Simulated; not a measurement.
# CuNiSe2 (NaFeO2 type): one cell, many starting occupations (series 2), part 2 of 2

DFT+U has many self-consistent solutions. How far apart do the states of CuNiSe2 (NaFeO2 type) lie when only the starting occupations change? Cell and atoms stay fixed. This structure was made by substitution into a known type, so it needn't be the compound's stable form.

DFT LDA+U (U = 4 eV, J = 0.5 eV on Cu d, Ni d), plane waves, PAW.

### 4 Random orbitals: single harmonics, second filling

The input, input.yaml:

```yaml
crystal:
  lattice:
    - [1.84452658, 1.06493792, 6.69633536]
    - [-1.84452658, -1.06493792, 13.39267072]
    - [0.0, -4.25975168, 13.39267072]
  atoms:
    - { symbol: Cu, position: [0.5, 0.5, 0.0], spin: 1.0 }
    - { symbol: Ni, position: [0.0, 0.0, 0.0], spin: 0.3 }
    - { symbol: Se, position: [0.2667, 0.2667, 0.0] }
    - { symbol: Se, position: [0.7333, 0.7333, 0.0] }
    - { symbol: Cu, position: [0.5, 0.5, 0.5], spin: -1.0 }
    - { symbol: Ni, position: [0.0, 0.0, 0.5], spin: -0.3 }
    - { symbol: Se, position: [0.2667, 0.2667, 0.5] }
    - { symbol: Se, position: [0.7333, 0.7333, 0.5] }
basis:
  ecutwfc: 420
  ecutrho_ratio: 4
kpoints:
  mp_grid: { grid: [6, 6, 6] }
hamiltonian:
  xc: lda
  hubbard:
    sites:
      - { site: 0, l: d, u: 4.0, j: 0.5, starting_ns: [{ spin: up, occupation_matrix: s0up }, { spin: down, occupation_matrix: s0down }] }
      - { site: 1, l: d, u: 4.0, j: 0.5, starting_ns: [{ spin: up, occupation_matrix: s1up }, { spin: down, occupation_matrix: s1down }] }
      - { site: 4, l: d, u: 4.0, j: 0.5, starting_ns: [{ spin: up, occupation_matrix: s4up }, { spin: down, occupation_matrix: s4down }] }
      - { site: 5, l: d, u: 4.0, j: 0.5, starting_ns: [{ spin: up, occupation_matrix: s5up }, { spin: down, occupation_matrix: s5down }] }
    occupation_matrices:
      s0up:
        matrix:
          - [0.97, 0.0, 0.0, 0.0, 0.0]
          - [0.0, 0.97, 0.0, 0.0, 0.0]
          - [0.0, 0.0, 0.97, 0.0, 0.0]
          - [0.0, 0.0, 0.0, 0.97, 0.0]
          - [0.0, 0.0, 0.0, 0.0, 0.97]
      s0down:
        matrix:
          - [0.97, 0.0, 0.0, 0.0, 0.0]
          - [0.0, 0.97, 0.0, 0.0, 0.0]
          - [0.0, 0.0, 0.02, 0.0, 0.0]
          - [0.0, 0.0, 0.0, 0.97, 0.0]
          - [0.0, 0.0, 0.0, 0.0, 0.97]
      s1up:
        matrix:
          - [0.97, 0.0, 0.0, 0.0, 0.0]
          - [0.0, 0.97, 0.0, 0.0, 0.0]
          - [0.0, 0.0, 0.97, 0.0, 0.0]
          - [0.0, 0.0, 0.0, 0.97, 0.0]
          - [0.0, 0.0, 0.0, 0.0, 0.02]
      s1down:
        matrix:
          - [0.02, 0.0, 0.0, 0.0, 0.0]
          - [0.0, 0.97, 0.0, 0.0, 0.0]
          - [0.0, 0.0, 0.97, 0.0, 0.0]
          - [0.0, 0.0, 0.0, 0.97, 0.0]
          - [0.0, 0.0, 0.0, 0.0, 0.97]
      s4up:
        matrix:
          - [0.97, 0.0, 0.0, 0.0, 0.0]
          - [0.0, 0.97, 0.0, 0.0, 0.0]
          - [0.0, 0.0, 0.97, 0.0, 0.0]
          - [0.0, 0.0, 0.0, 0.02, 0.0]
          - [0.0, 0.0, 0.0, 0.0, 0.97]
      s4down:
        matrix:
          - [0.97, 0.0, 0.0, 0.0, 0.0]
          - [0.0, 0.97, 0.0, 0.0, 0.0]
          - [0.0, 0.0, 0.97, 0.0, 0.0]
          - [0.0, 0.0, 0.0, 0.97, 0.0]
          - [0.0, 0.0, 0.0, 0.0, 0.97]
      s5up:
        matrix:
          - [0.02, 0.0, 0.0, 0.0, 0.0]
          - [0.0, 0.97, 0.0, 0.0, 0.0]
          - [0.0, 0.0, 0.97, 0.0, 0.0]
          - [0.0, 0.0, 0.0, 0.97, 0.0]
          - [0.0, 0.0, 0.0, 0.0, 0.97]
      s5down:
        matrix:
          - [0.97, 0.0, 0.0, 0.0, 0.0]
          - [0.0, 0.97, 0.0, 0.0, 0.0]
          - [0.0, 0.0, 0.97, 0.0, 0.0]
          - [0.0, 0.0, 0.0, 0.97, 0.0]
          - [0.0, 0.0, 0.0, 0.0, 0.02]
    ns_hold: { iters: 5 }
scf:
  occupations: { method: gaussian, width: 0.05 }
  lower_state_search: "off"
  max_iter: 150
output:
  forces: true
  stress: true
  eigenvalues: true
  populations: true
  hubbard:
    sites:
      - { site: 0, l: d }
      - { site: 1, l: d }
      - { site: 4, l: d }
      - { site: 5, l: d }
magnetization:
  spin_polarized: true
```

The typed matrices put 0.97 on the chosen orbitals and 0.02 on the others, and are held for 5 cycles.

The run is started by

```console
$ dft run input.yaml --threads 4 --pin off --max-ram 6144MiB --backend cpu --events-out ev --progress --plain --runs-dir out
```

The program printed (excerpt; [...] marks lines left out):

```text
Warning: crystal.symmetry: narrowed to the stabiliser of the occupation matrices — unitary ops 4 → 2, anti-unitary 4 → 0; lowered by the specified shells (site 0, l: d), (site 1, l: d), (site 4, l: d), (site 5, l: d); largest admitted image defect 4.4e-16, smallest excluded 7.1e-1 — at a [...]
Warning: RAYON_NUM_THREADS=4 ignored (pool sized by the plan → 4); use --threads N
Cu: projections on atomic orbitals take those of the free atom [Ne] 3s2 3p6 3d10 4s1, of charge +0.00 (hamiltonian.pseudopotentials.projection_atoms); the dataset's partial waves leave at most 2.0e-6 of an orbital's norm unspanned inside its sphere
Ni: projections on atomic orbitals take those of the free atom [Ne] 3s2 3p6 3d8 4s2, of charge +0.00 (hamiltonian.pseudopotentials.projection_atoms); the dataset's partial waves leave at most 1.6e-6 of an orbital's norm unspanned inside its sphere
Se: projections on atomic orbitals take those of the free atom [Ar] 3d10 4s2 4p4, of charge +0.00 (hamiltonian.pseudopotentials.projection_atoms); the dataset's partial waves leave at most 2.3e-6 of an orbital's norm unspanned inside its sphere
[...]
Pseudopotentials: kind: paw
[...]
WARN: hamiltonian.hubbard: on 6 of 8 specified blocks the occupation matrix of this SCF's result fails the test of the specified filling. At site 0 ↓ (sites count from 0 in the list of atoms of the cell that this SCF solves) the least filled combination of the orbitals specified full has [...]
  Cu4 d_3D: site group D3d (-3m); on the run's cell C2h (2/m)
  Cu4 d_3D up     Tr n = 4.9364  λ = 0.972 0.974 0.996 0.998 0.998  [2× xz 0.39 Eg(1.00)/Ag(0.50) | 3× z2 0.33 Eg(0.67)/Ag(0.67)]
  Cu4 d_3D dn     Tr n = 4.9574  λ = 0.982 0.984 0.996 0.998 0.998  [2× xz 0.41 Eg(1.00)/Ag(0.50) | 3× z2 0.33 Eg(0.67)/Ag(0.67)]
  specified occupation → Cu4 d_3D up: matrix, ‖Δ‖_F = 0.9731, Tr Δ = -1.0364, displaced = 0.5182, d_λ = 0.9530; orbital distance = 1.1325
  specified occupation → Cu4 d_3D dn: matrix, ‖Δ‖_F = 0.0504, Tr Δ = -0.1074, displaced = 0.0537, d_λ = 0.0504; orbital distance = 0.0000
  Ni5 d_3D: site group D3d (-3m); on the run's cell C2h (2/m)
  Ni5 d_3D up     Tr n = 4.7982  λ = 0.908 0.928 0.987 0.987 0.988  [xz 0.47 (Eg 1.00) Eg(1.00)/Ag(1.00) | yz 0.47 (Eg 1.00) Eg(1.00)/Bg(1.00) | 3× z2 0.33 (T2g 1.00) Eg(0.67)/Ag(0.67)]
  Ni5 d_3D dn     Tr n = 3.9247  λ = 0.468 0.509 0.982 0.982 0.983  [yz 0.50 (Eg 1.00) Eg(1.00)/Bg(1.00) | xz 0.50 (Eg 1.00) Eg(1.00)/Ag(1.00) | 3× z2 0.33 (T2g 1.00) Eg(0.67)/Ag(0.67)]
  specified occupation → Ni5 d_3D up: matrix, ‖Δ‖_F = 0.9710, Tr Δ = -0.8982, displaced = 0.5531, d_λ = 0.8897; orbital distance = 1.4141
  specified occupation → Ni5 d_3D dn: matrix, ‖Δ‖_F = 1.0424, Tr Δ = -0.0247, displaced = 0.8599, d_λ = 0.6429; orbital distance = 1.3537
  Tr n, λ and their labels are of the run-group-symmetrised matrices; stabiliser: 8 of 16 elements of G0×{1,Θ} (closed), max defect 4.8e-5 at τ = 8.5e-4
```

Wall time 3.7 min (4 threads of Arm Neoverse V1, shared host); peak memory 2.7 GiB.

It ends with no gap, pressure -13.6 GPa, moments in spheres Ni -0.89, 0.89 μB, largest force component 0.26 eV/Å, 2 symmetry operations imposed. The program reports that the typed filling wasn't kept.

The shells' filling, with natural orbitals sorted by occupation:

| shell | channel | electrons | over 0.8 | 0.2 to 0.8 | under 0.2 |
| --- | --- | --- | --- | --- | --- |
| Cu 3d (atom 1) | up | 4.96 | 5 | 0 | 0 |
| Cu 3d (atom 1) | down | 4.94 | 5 | 0 | 0 |
| Ni 3d (atom 2) | up | 3.92 | 3 | 2 | 0 |
| Ni 3d (atom 2) | down | 4.80 | 5 | 0 | 0 |
| Cu 3d (atom 5) | up | 4.94 | 5 | 0 | 0 |
| Cu 3d (atom 5) | down | 4.96 | 5 | 0 | 0 |
| Ni 3d (atom 6) | up | 4.80 | 5 | 0 | 0 |
| Ni 3d (atom 6) | down | 3.92 | 3 | 2 | 0 |

### 5 Random orbitals: fully mixed, first filling

input.yaml: that of step 4 with these lines changed.

```diff
@@ -7,3 +7,3 @@
     - { symbol: Cu, position: [0.5, 0.5, 0.0], spin: 1.0 }
-    - { symbol: Ni, position: [0.0, 0.0, 0.0], spin: 0.3 }
+    - { symbol: Ni, position: [0.0, 0.0, 0.0], spin: 2.0 }
     - { symbol: Se, position: [0.2667, 0.2667, 0.0] }
@@ -11,3 +11,3 @@
     - { symbol: Cu, position: [0.5, 0.5, 0.5], spin: -1.0 }
-    - { symbol: Ni, position: [0.0, 0.0, 0.5], spin: -0.3 }
+    - { symbol: Ni, position: [0.0, 0.0, 0.5], spin: -2.0 }
     - { symbol: Se, position: [0.2667, 0.2667, 0.5] }
@@ -37,7 +37,7 @@
         matrix:
-          - [0.97, 0.0, 0.0, 0.0, 0.0]
-          - [0.0, 0.97, 0.0, 0.0, 0.0]
-          - [0.0, 0.0, 0.02, 0.0, 0.0]
-          - [0.0, 0.0, 0.0, 0.97, 0.0]
-          - [0.0, 0.0, 0.0, 0.0, 0.97]
+          - [0.46079, -0.04185, -0.40458, -0.18834, -0.15346]
+          - [-0.04185, 0.96656, -0.03325, -0.01548, -0.01261]
+          - [-0.40458, -0.03325, 0.64856, -0.14964, -0.12193]
+          - [-0.18834, -0.01548, -0.14964, 0.90034, -0.05676]
+          - [-0.15346, -0.01261, -0.12193, -0.05676, 0.92375]
       s1up:
@@ -48,17 +48,17 @@
           - [0.0, 0.0, 0.0, 0.97, 0.0]
-          - [0.0, 0.0, 0.0, 0.0, 0.02]
+          - [0.0, 0.0, 0.0, 0.0, 0.97]
       s1down:
         matrix:
-          - [0.02, 0.0, 0.0, 0.0, 0.0]
-          - [0.0, 0.97, 0.0, 0.0, 0.0]
-          - [0.0, 0.0, 0.97, 0.0, 0.0]
-          - [0.0, 0.0, 0.0, 0.97, 0.0]
-          - [0.0, 0.0, 0.0, 0.0, 0.97]
+          - [0.74268, 0.12775, 0.07617, 0.32135, -0.19721]
+          - [0.12775, 0.87704, 0.08299, -0.16519, 0.17081]
+          - [0.07617, 0.08299, 0.19678, -0.19922, -0.29037]
+          - [0.32135, -0.16519, -0.19922, 0.50453, 0.23515]
+          - [-0.19721, 0.17081, -0.29037, 0.23515, 0.62897]
       s4up:
         matrix:
-          - [0.97, 0.0, 0.0, 0.0, 0.0]
+          - [0.96055, 0.0, -0.01229, 0.08507, -0.03876]
           - [0.0, 0.97, 0.0, 0.0, 0.0]
-          - [0.0, 0.0, 0.97, 0.0, 0.0]
-          - [0.0, 0.0, 0.0, 0.02, 0.0]
-          - [0.0, 0.0, 0.0, 0.0, 0.97]
+          - [-0.01229, 0.0, 0.95402, 0.1106, -0.05038]
+          - [0.08507, 0.0, 0.1106, 0.20433, 0.34881]
+          - [-0.03876, 0.0, -0.05038, 0.34881, 0.8111]
       s4down:
@@ -72,7 +72,7 @@
         matrix:
-          - [0.02, 0.0, 0.0, 0.0, 0.0]
-          - [0.0, 0.97, 0.0, 0.0, 0.0]
-          - [0.0, 0.0, 0.97, 0.0, 0.0]
-          - [0.0, 0.0, 0.0, 0.97, 0.0]
-          - [0.0, 0.0, 0.0, 0.0, 0.97]
+          - [0.94328, 0.06005, 0.12292, -0.03701, -0.0677]
+          - [0.06005, 0.04906, 0.00304, 0.13657, -0.06707]
+          - [0.12292, 0.00304, 0.30525, 0.1513, 0.38937]
+          - [-0.03701, 0.13657, 0.1513, 0.91511, -0.07889]
+          - [-0.0677, -0.06707, 0.38937, -0.07889, 0.73731]
       s5down:
@@ -83,4 +83,4 @@
           - [0.0, 0.0, 0.0, 0.97, 0.0]
-          - [0.0, 0.0, 0.0, 0.0, 0.02]
-    ns_hold: { iters: 5 }
+          - [0.0, 0.0, 0.0, 0.0, 0.97]
+    ns_hold: { iters: 12 }
 scf:
```

The typed matrices put 0.97 on the chosen orbitals and 0.02 on the others, and are held for 12 cycles.

The run is started by

```console
$ dft run input.yaml --threads 4 --pin off --max-ram 6144MiB --backend cpu --events-out ev --progress --plain --runs-dir out
```

The program printed (excerpt; [...] marks lines left out):

```text
Warning: crystal.symmetry: narrowed to the stabiliser of the occupation matrices — unitary ops 4 → 2, anti-unitary 4 → 0; lowered by the specified shells (site 0, l: d), (site 1, l: d), (site 4, l: d), (site 5, l: d); largest admitted image defect 4.4e-16, smallest excluded 6.5e-1 — at a [...]
Warning: RAYON_NUM_THREADS=4 ignored (pool sized by the plan → 4); use --threads N
Cu: projections on atomic orbitals take those of the free atom [Ne] 3s2 3p6 3d10 4s1, of charge +0.00 (hamiltonian.pseudopotentials.projection_atoms); the dataset's partial waves leave at most 2.0e-6 of an orbital's norm unspanned inside its sphere
Ni: projections on atomic orbitals take those of the free atom [Ne] 3s2 3p6 3d8 4s2, of charge +0.00 (hamiltonian.pseudopotentials.projection_atoms); the dataset's partial waves leave at most 1.6e-6 of an orbital's norm unspanned inside its sphere
Se: projections on atomic orbitals take those of the free atom [Ar] 3d10 4s2 4p4, of charge +0.00 (hamiltonian.pseudopotentials.projection_atoms); the dataset's partial waves leave at most 2.3e-6 of an orbital's norm unspanned inside its sphere
[...]
[... 1 set-up line as earlier in the session ...]
[...]
WARN: hamiltonian.hubbard: on 4 of 8 specified blocks the occupation matrix of this SCF's result fails the test of the specified filling. At site 0 ↓ (sites count from 0 in the list of atoms of the cell that this SCF solves) the least filled combination of the orbitals specified full has [...]
  Cu4 d_3D: site group D3d (-3m); on the run's cell C2h (2/m)
  Cu4 d_3D up     Tr n = 4.9574  λ = 0.982 0.984 0.996 0.998 0.998  [2× xz 0.41 Eg(1.00)/Ag(0.50) | 3× z2 0.33 Eg(0.67)/Ag(0.67)]
  Cu4 d_3D dn     Tr n = 4.9364  λ = 0.972 0.974 0.996 0.998 0.998  [2× xz 0.39 Eg(1.00)/Ag(0.50) | 3× z2 0.33 Eg(0.67)/Ag(0.67)]
  specified occupation → Cu4 d_3D up: matrix, ‖Δ‖_F = 0.9748, Tr Δ = -1.0574, displaced = 0.5287, d_λ = 0.9637; orbital distance = 1.1042
  specified occupation → Cu4 d_3D dn: matrix, ‖Δ‖_F = 0.0469, Tr Δ = -0.0864, displaced = 0.0432, d_λ = 0.0469; orbital distance = 0.0000
  Ni5 d_3D: site group D3d (-3m); on the run's cell C2h (2/m)
  Ni5 d_3D up     Tr n = 3.9247  λ = 0.468 0.509 0.982 0.982 0.983  [yz 0.50 (Eg 1.00) Eg(1.00)/Bg(1.00) | xz 0.50 (Eg 1.00) Eg(1.00)/Ag(1.00) | 3× z2 0.33 (T2g 1.00) Eg(0.67)/Ag(0.67)]
  Ni5 d_3D dn     Tr n = 4.7982  λ = 0.908 0.928 0.987 0.987 0.988  [xz 0.47 (Eg 1.00) Eg(1.00)/Ag(1.00) | yz 0.47 (Eg 1.00) Eg(1.00)/Bg(1.00) | 3× z2 0.33 (T2g 1.00) Eg(0.67)/Ag(0.67)]
  specified occupation → Ni5 d_3D up: matrix, ‖Δ‖_F = 1.0581, Tr Δ = -0.9747, displaced = 0.8969, d_λ = 0.6636; orbital distance = 1.1853
  specified occupation → Ni5 d_3D dn: matrix, ‖Δ‖_F = 0.0807, Tr Δ = +0.0518, displaced = 0.0781, d_λ = 0.0807; orbital distance = 0.0000
  Tr n, λ and their labels are of the run-group-symmetrised matrices; stabiliser: 8 of 16 elements of G0×{1,Θ} (closed), max defect 9.0e-5 at τ = 1.5e-3
```

Run time: 3.3 min. Hardware: 4 threads of Arm Neoverse V1, shared host; peak memory 2.7 GiB.

Result: no gap, pressure -13.6 GPa, moments in spheres Ni 0.89, -0.89 μB, largest force component 0.26 eV/Å, 2 symmetry operations imposed. The program reports that the typed filling wasn't kept.

The shells' filling, with natural orbitals sorted by occupation:

| shell | channel | electrons | over 0.8 | 0.2 to 0.8 | under 0.2 |
| --- | --- | --- | --- | --- | --- |
| Cu 3d (atom 1) | up | 4.94 | 5 | 0 | 0 |
| Cu 3d (atom 1) | down | 4.96 | 5 | 0 | 0 |
| Ni 3d (atom 2) | up | 4.80 | 5 | 0 | 0 |
| Ni 3d (atom 2) | down | 3.92 | 3 | 2 | 0 |
| Cu 3d (atom 5) | up | 4.96 | 5 | 0 | 0 |
| Cu 3d (atom 5) | down | 4.94 | 5 | 0 | 0 |
| Ni 3d (atom 6) | up | 3.92 | 3 | 2 | 0 |
| Ni 3d (atom 6) | down | 4.80 | 5 | 0 | 0 |

### 6 The states in order of energy

What follows sums up all 2 parts.

Energies count from the lowest free state and have the smearing extrapolated to zero.

| start | energy (meV/atom) | gap (eV) | pressure (GPa) | largest moment (μB) | SCF cycles | time |
| --- | --- | --- | --- | --- | --- | --- |
| natural orbitals of the symmetric run, filled by rank (earlier series) | 0.0 | metal | -13.6 | 0.89 | 26 | 100 s |
| random orbitals: single harmonics, second filling | 0.0 | metal | -13.6 | 0.89 | 38 | 3.7 min |
| random orbitals: fully mixed, first filling | 0.0 | metal | -13.6 | 0.89 | 39 | 3.3 min |
| random orbitals: drawn by pairs, first filling | 0.0 | metal | -13.6 | 0.89 | 33 | 3 min |
| from atoms, default search | 0.0 | metal | -13.6 | 0.89 | 19 | 59 s |

The 5 free runs end within about 1 meV/atom of each other. The run with the program's default settings reaches the lowest one found. The lowest state found need not be the ground state, and the geometry wasn't relaxed for any of them.
